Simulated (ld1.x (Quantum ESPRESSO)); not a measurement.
# A PAW potential for Cm, from input to tests, part 2 of 2

Do these settings give a usable potential? It is generated, then checked for transferability, scattering, ghosts and hardness.

ld1.x (Quantum ESPRESSO) 7.5; PBE, scalar-relativistic. The steps go on from the part before.

### Step 3. Transferability test

File Cm.test.in:

```
 &input
   title='Cm', zed=96., rel=1, dft='PBE', iswitch=2,
   config='[Rn] 5f7 6d0 7s0 7p0'
 /
 &test
   file_pseudo='Cm.UPF', nconf=8,
   configts(1)='5d10 5f7 6s2 6p6 6d0 7s0 7p0',
   configts(2)='5d10 5f7 6s2 6p6 6d1 7s2 7p0',
   configts(3)='5d10 5f7 6s2 6p6 6d1 7s1 7p0',
   configts(4)='5d10 5f7 6s2 6p6 6d1 7s0 7p0',
   configts(5)='5d10 5f7 6s2 6p5 6d1 7s2 7p0',
   configts(6)='5d10 5f7 6s2 6p6 6d0 7s2 7p1',
   configts(7)='5d9 5f7 6s2 6p6 6d1 7s2 7p0',
   configts(8)='5d10 5f7 6s2 6p6 6d1 7s1 7p1'
 /
```

Run with:

```console
$ ld1.x < Cm.test.in > Cm.test.out
```

Cm.test.out, the pseudopotential blocks:

```text
     ---------------------- Testing the pseudopotential ----------------------

     Cm
     scalar relativistic calculation

     atomic number is 96.00   valence charge is 28.00
     dft =SLA  PW   PBX  PBC   lsd =0 sic =0 latt =0  beta=0.20 tr2=1.0E-14
     mesh =1295 r(mesh) = 100.54967 xmin = -7.00 dx = 0.01250

     n l     nl             e AE (Ry)        e PS (Ry)    De AE-PS (Ry)
     3 2     5D   1(10.00)      -10.66072      -10.66072        0.00000
     4 3     5F   1( 7.00)       -2.25652       -2.25652        0.00000
     1 0     6S   1( 2.00)       -5.88739       -5.88739        0.00000
     2 1     6P   1( 6.00)       -3.64947       -3.64948        0.00000
     4 2     6D   1( 0.00)       -1.69873       -1.69870       -0.00004
     2 0     7S   1( 0.00)       -1.71064       -1.71063       -0.00000
     3 1     7P   1( 0.00)       -1.22140       -1.22139       -0.00000

     eps = 3.4E-16  iter =  4

     Etot =  -62448.472429 Ry,  -31224.236214 Ha, -849654.751864 eV
     Etotps = -1590.359270 Ry,    -795.179635 Ha,  -21637.940180 eV

     Ekin =    1049.500380 Ry,     524.750190 Ha,   14279.180109 eV
     Encl =   -2113.892012 Ry,   -1056.946006 Ha,  -28760.966010 eV
     Ehrt =     492.806694 Ry,     246.403347 Ha,    6704.976641 eV
     Ecxc =   -1018.774332 Ry,    -509.387166 Ha,  -13861.130920 eV
     (Ecc =     -44.904450 Ry,     -22.452225 Ha,    -610.956171 eV)

     ---------------------- End of pseudopotential test ----------------------

     ---------------------- Testing the pseudopotential ----------------------

     Cm
     scalar relativistic calculation

     atomic number is 96.00   valence charge is 28.00
     dft =SLA  PW   PBX  PBC   lsd =0 sic =0 latt =0  beta=0.20 tr2=1.0E-14
     mesh =1295 r(mesh) = 100.54967 xmin = -7.00 dx = 0.01250

     n l     nl             e AE (Ry)        e PS (Ry)    De AE-PS (Ry)
     3 2     5D   1(10.00)       -8.89650       -8.89131       -0.00519  !
     4 3     5F   1( 7.00)       -0.49976       -0.49783       -0.00193
     1 0     6S   1( 2.00)       -4.11977       -4.11922       -0.00054
     2 1     6P   1( 6.00)       -1.90726       -1.90726       -0.00000
     4 2     6D   1( 1.00)       -0.14747       -0.14718       -0.00030
     2 0     7S   1( 2.00)       -0.33269       -0.33274        0.00005
     3 1     7P   1( 0.00)       -0.08176       -0.08177        0.00001

     eps = 3.7E-15  iter = 19

     Etot =  -62451.317564 Ry,  -31225.658782 Ha, -849693.461907 eV
     Etotps = -1593.205745 Ry,    -796.602872 Ha,  -21676.668447 eV
     dEtot_ae =      -2.845136 Ry
     dEtot_ps =      -2.846475 Ry,   Delta E=       0.001339 Ry

     Ekin =    1053.094154 Ry,     526.547077 Ha,   14328.075893 eV
     Encl =   -2165.489686 Ry,   -1082.744843 Ha,  -29462.988129 eV
     Ehrt =     539.208265 Ry,     269.604133 Ha,    7336.302185 eV
     Ecxc =   -1020.018478 Ry,    -510.009239 Ha,  -13878.058396 eV
     (Ecc =     -44.904450 Ry,     -22.452225 Ha,    -610.956171 eV)

     ---------------------- End of pseudopotential test ----------------------

     ---------------------- Testing the pseudopotential ----------------------

     Cm
     scalar relativistic calculation

     atomic number is 96.00   valence charge is 28.00
     dft =SLA  PW   PBX  PBC   lsd =0 sic =0 latt =0  beta=0.20 tr2=1.0E-14
     mesh =1295 r(mesh) = 100.54967 xmin = -7.00 dx = 0.01250

     n l     nl             e AE (Ry)        e PS (Ry)    De AE-PS (Ry)
     3 2     5D   1(10.00)       -9.36823       -9.36597       -0.00226
     4 3     5F   1( 7.00)       -0.97118       -0.97038       -0.00080
     1 0     6S   1( 2.00)       -4.59271       -4.59252       -0.00019
     2 1     6P   1( 6.00)       -2.37968       -2.37969        0.00001
     4 2     6D   1( 1.00)       -0.57550       -0.57532       -0.00018
     2 0     7S   1( 1.00)       -0.72665       -0.72666        0.00002
     3 1     7P   1( 0.00)       -0.40269       -0.40268       -0.00000

     eps = 3.7E-15  iter = 17

     Etot =  -62450.792676 Ry,  -31225.396338 Ha, -849686.320443 eV
     Etotps = -1592.680505 Ry,    -796.340253 Ha,  -21669.522196 eV
     dEtot_ae =      -2.320248 Ry
     dEtot_ps =      -2.321235 Ry,   Delta E=       0.000988 Ry

     Ekin =    1052.272089 Ry,     526.136045 Ha,   14316.891130 eV
     Encl =   -2151.512635 Ry,   -1075.756317 Ha,  -29272.820657 eV
     Ehrt =     526.262319 Ry,     263.131159 Ha,    7160.163614 eV
     Ecxc =   -1019.702279 Ry,    -509.851139 Ha,  -13873.756283 eV
     (Ecc =     -44.904450 Ry,     -22.452225 Ha,    -610.956171 eV)

     ---------------------- End of pseudopotential test ----------------------

     ---------------------- Testing the pseudopotential ----------------------

     Cm
     scalar relativistic calculation

     atomic number is 96.00   valence charge is 28.00
     dft =SLA  PW   PBX  PBC   lsd =0 sic =0 latt =0  beta=0.20 tr2=1.0E-14
     mesh =1295 r(mesh) = 100.54967 xmin = -7.00 dx = 0.01250

     n l     nl             e AE (Ry)        e PS (Ry)    De AE-PS (Ry)
     3 2     5D   1(10.00)       -9.91687       -9.91993        0.00307
     4 3     5F   1( 7.00)       -1.51824       -1.51915        0.00090
     1 0     6S   1( 2.00)       -5.14254       -5.14257        0.00002
     2 1     6P   1( 6.00)       -2.92535       -2.92512       -0.00022
     4 2     6D   1( 1.00)       -1.06752       -1.06761        0.00008
     2 0     7S   1( 0.00)       -1.16813       -1.16765       -0.00049
     3 1     7P   1( 0.00)       -0.77348       -0.77333       -0.00015

     eps = 1.1E-15  iter = 14

     Etot =  -62449.849555 Ry,  -31224.924777 Ha, -849673.488621 eV
     Etotps = -1591.736996 Ry,    -795.868498 Ha,  -21656.685096 eV
     dEtot_ae =      -1.377126 Ry
     dEtot_ps =      -1.377726 Ry,   Delta E=       0.000600 Ry

     Ekin =    1050.721767 Ry,     525.360884 Ha,   14295.797922 eV
     Encl =   -2134.813312 Ry,   -1067.406656 Ha,  -29045.614800 eV
     Ehrt =     511.701783 Ry,     255.850891 Ha,    6962.057428 eV
     Ecxc =   -1019.347234 Ry,    -509.673617 Ha,  -13868.925646 eV
     (Ecc =     -44.904450 Ry,     -22.452225 Ha,    -610.956171 eV)

     ---------------------- End of pseudopotential test ----------------------

     ---------------------- Testing the pseudopotential ----------------------

     Cm
     scalar relativistic calculation

     atomic number is 96.00   valence charge is 28.00
     dft =SLA  PW   PBX  PBC   lsd =0 sic =0 latt =0  beta=0.20 tr2=1.0E-14
     mesh =1295 r(mesh) = 100.54967 xmin = -7.00 dx = 0.01250

     n l     nl             e AE (Ry)        e PS (Ry)    De AE-PS (Ry)
     3 2     5D   1(10.00)       -9.67159       -9.66438       -0.00721  !
     4 3     5F   1( 7.00)       -1.25214       -1.24889       -0.00325
     1 0     6S   1( 2.00)       -4.87104       -4.86948       -0.00156
     2 1     6P   1( 5.00)       -2.61858       -2.61785       -0.00073
     4 2     6D   1( 1.00)       -0.71688       -0.71594       -0.00094
     2 0     7S   1( 2.00)       -0.81849       -0.81870        0.00021
     3 1     7P   1( 0.00)       -0.45154       -0.45149       -0.00005

     eps = 2.8E-15  iter = 23

     Etot =  -62449.069238 Ry,  -31224.534619 Ha, -849662.871872 eV
     Etotps = -1590.954215 Ry,    -795.477108 Ha,  -21646.034824 eV
     dEtot_ae =      -0.596810 Ry
     dEtot_ps =      -0.594945 Ry,   Delta E=      -0.001864 Ry

     Ekin =    1050.653805 Ry,     525.326902 Ha,   14294.873246 eV
     Encl =   -2141.386453 Ry,   -1070.693227 Ha,  -29135.046939 eV
     Ehrt =     519.037263 Ry,     259.518632 Ha,    7061.861725 eV
     Ecxc =   -1019.258830 Ry,    -509.629415 Ha,  -13867.722856 eV
     (Ecc =     -44.904450 Ry,     -22.452225 Ha,    -610.956171 eV)

     ---------------------- End of pseudopotential test ----------------------

     ---------------------- Testing the pseudopotential ----------------------

     Cm
     scalar relativistic calculation

     atomic number is 96.00   valence charge is 28.00
     dft =SLA  PW   PBX  PBC   lsd =0 sic =0 latt =0  beta=0.20 tr2=1.0E-14
     mesh =1295 r(mesh) = 100.54967 xmin = -7.00 dx = 0.01250

     n l     nl             e AE (Ry)        e PS (Ry)    De AE-PS (Ry)
     3 2     5D   1(10.00)       -9.09036       -9.07930       -0.01106  !
     4 3     5F   1( 7.00)       -0.69333       -0.68883       -0.00450
     1 0     6S   1( 2.00)       -4.31887       -4.31709       -0.00178
     2 1     6P   1( 6.00)       -2.09690       -2.09626       -0.00064
     4 2     6D   1( 0.00)       -0.27773       -0.27665       -0.00108
     2 0     7S   1( 2.00)       -0.43213       -0.43220        0.00008
     3 1     7P   1( 1.00)       -0.14302       -0.14295       -0.00007

     eps = 7.2E-15  iter = 17

     Etot =  -62451.218355 Ry,  -31225.609178 Ha, -849692.112097 eV
     Etotps = -1593.107230 Ry,    -796.553615 Ha,  -21675.328082 eV
     dEtot_ae =      -2.745926 Ry
     dEtot_ps =      -2.747960 Ry,   Delta E=       0.002034 Ry

     Ekin =    1053.396622 Ry,     526.698311 Ha,   14332.191176 eV
     Encl =   -2160.775548 Ry,   -1080.387774 Ha,  -29398.849012 eV
     Ehrt =     534.095365 Ry,     267.047682 Ha,    7266.737635 eV
     Ecxc =   -1019.823669 Ry,    -509.911835 Ha,  -13875.407881 eV
     (Ecc =     -44.904450 Ry,     -22.452225 Ha,    -610.956171 eV)

     ---------------------- End of pseudopotential test ----------------------

     ---------------------- Testing the pseudopotential ----------------------

     Cm
     scalar relativistic calculation

     atomic number is 96.00   valence charge is 28.00
     dft =SLA  PW   PBX  PBC   lsd =0 sic =0 latt =0  beta=0.20 tr2=1.0E-14
     mesh =1295 r(mesh) = 100.54967 xmin = -7.00 dx = 0.01250

     n l     nl             e AE (Ry)        e PS (Ry)    De AE-PS (Ry)
     3 2     5D   1( 9.00)      -10.01520       -9.90093       -0.11427  !
     4 3     5F   1( 7.00)       -1.45963       -1.40839       -0.05124  !
     1 0     6S   1( 2.00)       -5.00517       -4.98634       -0.01882  !
     2 1     6P   1( 6.00)       -2.69398       -2.69353       -0.00045
     4 2     6D   1( 1.00)       -0.73116       -0.71872       -0.01245  !
     2 0     7S   1( 2.00)       -0.82237       -0.82654        0.00417
     3 1     7P   1( 0.00)       -0.45314       -0.45824        0.00510  !

     eps = 5.9E-15  iter = 32

     Etot =  -62441.892954 Ry,  -31220.946477 Ha, -849565.233551 eV
     Etotps = -1583.816661 Ry,    -791.908331 Ha,  -21548.923459 eV
     dEtot_ae =       6.579475 Ry
     dEtot_ps =       6.542608 Ry,   Delta E=       0.036866 Ry

     Ekin =    1041.481045 Ry,     520.740523 Ha,   14170.071492 eV
     Encl =   -2121.675848 Ry,   -1060.837924 Ha,  -28866.870493 eV
     Ehrt =     514.905915 Ry,     257.452957 Ha,    7005.651861 eV
     Ecxc =   -1018.527773 Ry,    -509.263887 Ha,  -13857.776320 eV
     (Ecc =     -44.904450 Ry,     -22.452225 Ha,    -610.956171 eV)

     ---------------------- End of pseudopotential test ----------------------

     ---------------------- Testing the pseudopotential ----------------------

     Cm
     scalar relativistic calculation

     atomic number is 96.00   valence charge is 28.00
     dft =SLA  PW   PBX  PBC   lsd =0 sic =0 latt =0  beta=0.20 tr2=1.0E-14
     mesh =1295 r(mesh) = 100.54967 xmin = -7.00 dx = 0.01250

     n l     nl             e AE (Ry)        e PS (Ry)    De AE-PS (Ry)
     3 2     5D   1(10.00)       -9.01182       -9.00919       -0.00264
     4 3     5F   1( 7.00)       -0.61502       -0.61411       -0.00091
     1 0     6S   1( 2.00)       -4.23681       -4.23662       -0.00019
     2 1     6P   1( 6.00)       -2.02314       -2.02318        0.00003
     4 2     6D   1( 1.00)       -0.23493       -0.23475       -0.00018
     2 0     7S   1( 1.00)       -0.40347       -0.40350        0.00003
     3 1     7P   1( 1.00)       -0.13297       -0.13297        0.00000

     eps = 1.2E-15  iter = 28

     Etot =  -62451.056844 Ry,  -31225.528422 Ha, -849689.914621 eV
     Etotps = -1592.944834 Ry,    -796.472417 Ha,  -21673.118573 eV
     dEtot_ae =      -2.584415 Ry
     dEtot_ps =      -2.585564 Ry,   Delta E=       0.001149 Ry

     Ekin =    1052.543421 Ry,     526.271711 Ha,   14320.582791 eV
     Encl =   -2161.615407 Ry,   -1080.807703 Ha,  -29410.275877 eV
     Ehrt =     536.030877 Ry,     268.015438 Ha,    7293.071614 eV
     Ecxc =   -1019.903725 Ry,    -509.951863 Ha,  -13876.497101 eV
     (Ecc =     -44.904450 Ry,     -22.452225 Ha,    -610.956171 eV)

     ---------------------- End of pseudopotential test ----------------------
```

Excitation and ionisation energies from 5d10 5f7 6s2 6p6 6d0 7s0 7p0, with the error of the potential.

| valence configuration | charge | ΔE all-electron (eV) | error AE − PS (meV) |
| --- | --- | --- | --- |
| 5d10 5f7 6s2 6p6 6d1 7s2 7p0 | 0 | -38.710 | +18 |
| 5d10 5f7 6s2 6p6 6d1 7s1 7p0 | +1 | -31.569 | +13 |
| 5d10 5f7 6s2 6p6 6d1 7s0 7p0 | +2 | -18.737 | +8.2 |
| 5d10 5f7 6s2 6p5 6d1 7s2 7p0 | +1 | -8.120 | -25 |
| 5d10 5f7 6s2 6p6 6d0 7s2 7p1 | 0 | -37.360 | +28 |
| 5d9 5f7 6s2 6p6 6d1 7s2 7p0 | +1 | 89.518 | +502 |
| 5d10 5f7 6s2 6p6 6d1 7s1 7p1 | 0 | -35.163 | +16 |

### Step 4. Logarithmic derivatives

Taken from the files of the generation run. The phase is arctan(r·u′/u) with u = r·R, unwrapped, with energies in Ry. A pole is an energy at which the radial function vanishes at the test radius. The pseudo phase is shifted by a multiple of π to meet the all-electron one at the reference energy. Levels narrower than the energy grid can be missing from the poles. Left out: s, where the overlap operator is not positive , so their phases aren't trusted. The last column is the largest difference on the grid between −1 and +1 Ry.

```tsv
channel	radius (bohr)	reference (Ry)	poles AE	poles PS	window around the reference with phases within 0.05 rad (Ry)	largest difference near zero (rad)
p	2.44	-1.22	-2.98	-2.98, 0.58	below 0.6	3.128
d	2.44	-1.70	-10.66, 0.27	-10.66, 0.27	below 3.9	0.001
f	2.44	-2.26	-2.07, 4.52	-2.07, 4.45	the whole range	0.007
```

Phases (rad) along the scan:

| E (Ry) | p AE | p PS | f AE | f PS |
| --- | --- | --- | --- | --- |
| -13.00 | 1.441 | 1.441 | 1.452 | 1.452 |
| -12.04 | 1.434 | 1.434 | 1.447 | 1.447 |
| -11.08 | 1.425 | 1.425 | 1.441 | 1.441 |
| -10.12 | 1.415 | 1.415 | 1.434 | 1.434 |
| -9.16 | 1.402 | 1.402 | 1.426 | 1.426 |
| -8.20 | 1.385 | 1.385 | 1.417 | 1.417 |
| -7.24 | 1.361 | 1.361 | 1.405 | 1.405 |
| -6.28 | 1.321 | 1.321 | 1.390 | 1.389 |
| -5.32 | 1.236 | 1.236 | 1.369 | 1.369 |
| -4.36 | 0.800 | 0.800 | 1.337 | 1.337 |
| -3.40 | -1.423 | -1.423 | 1.272 | 1.272 |
| -2.44 | -1.661 | -1.661 | 0.413 | 0.411 |
| -1.48 | -1.766 | -1.766 | -1.794 | -1.794 |
| -0.52 | -1.890 | -1.890 | -1.975 | -1.977 |
| 0.44 | -2.165 | -2.165 | -2.430 | -2.435 |
| 1.40 | -3.255 | -6.364 | -3.900 | -3.902 |
| 2.36 | -4.256 | -7.378 | -4.454 | -4.454 |
| 3.32 | -4.504 | -7.632 | -4.615 | -4.616 |
| 4.28 | -4.604 | -7.734 | -4.696 | -4.700 |

### Step 5. Plane-wave convergence, by spherical Bessel functions

This step uses the generator's waves and projectors in a separate script. Basis: spherical Bessel functions vanishing at 20 bohr, q² up to the cutoff; potential fixed at the reference.

No cutoffs are read. The overlap operator is not positive in s (lowest eigenvalue -0.287), so the test is not defined there. The ghost test is not conclusive.

### Step 6. Results

This closing draws on all 2 parts.

| quantity | value |
| --- | --- |
| cutoffs | not determined |
| bound ghosts | not determined |
| largest test error (AE − PS) | +502 meV, for 5d9 5f7 6s2 6p6 6d1 7s2 7p0 |
| largest phase difference near zero energy, channels read | 3.128 rad |
| lowest eigenvalue of the overlap (Bessel basis) | -0.287 (s) |
| density cutoff estimated by the generator | 305 Ry |

What this shows: The overlap operator is not positive definite in s, so a plane-wave run would break down once the basis is large enough. The worst unpolarised test, 5d9 5f7 6s2 6p6 6d1 7s2 7p0, is off by 502 meV on 89.5 eV; by total energies transferability rates as poor. That test lies far up in energy; among those under 40 eV, nearer to bonding, the largest error is 28 meV. No cutoffs are read. Ghosts could not be judged. Near zero energy the largest phase difference among the channels read is 3.13 rad, in the p channel. A step near π is an extra or missing state, not a misfit of shape. The pseudo curves have a pole with no partner nearby in the atom's: p at 0.58 Ry. At positive energy that is a spurious or a displaced resonance.

The calculation behind this needed 3.8 s of wall time on one thread of Arm Neoverse V1. The machine was shared with other jobs, which can slow a run.
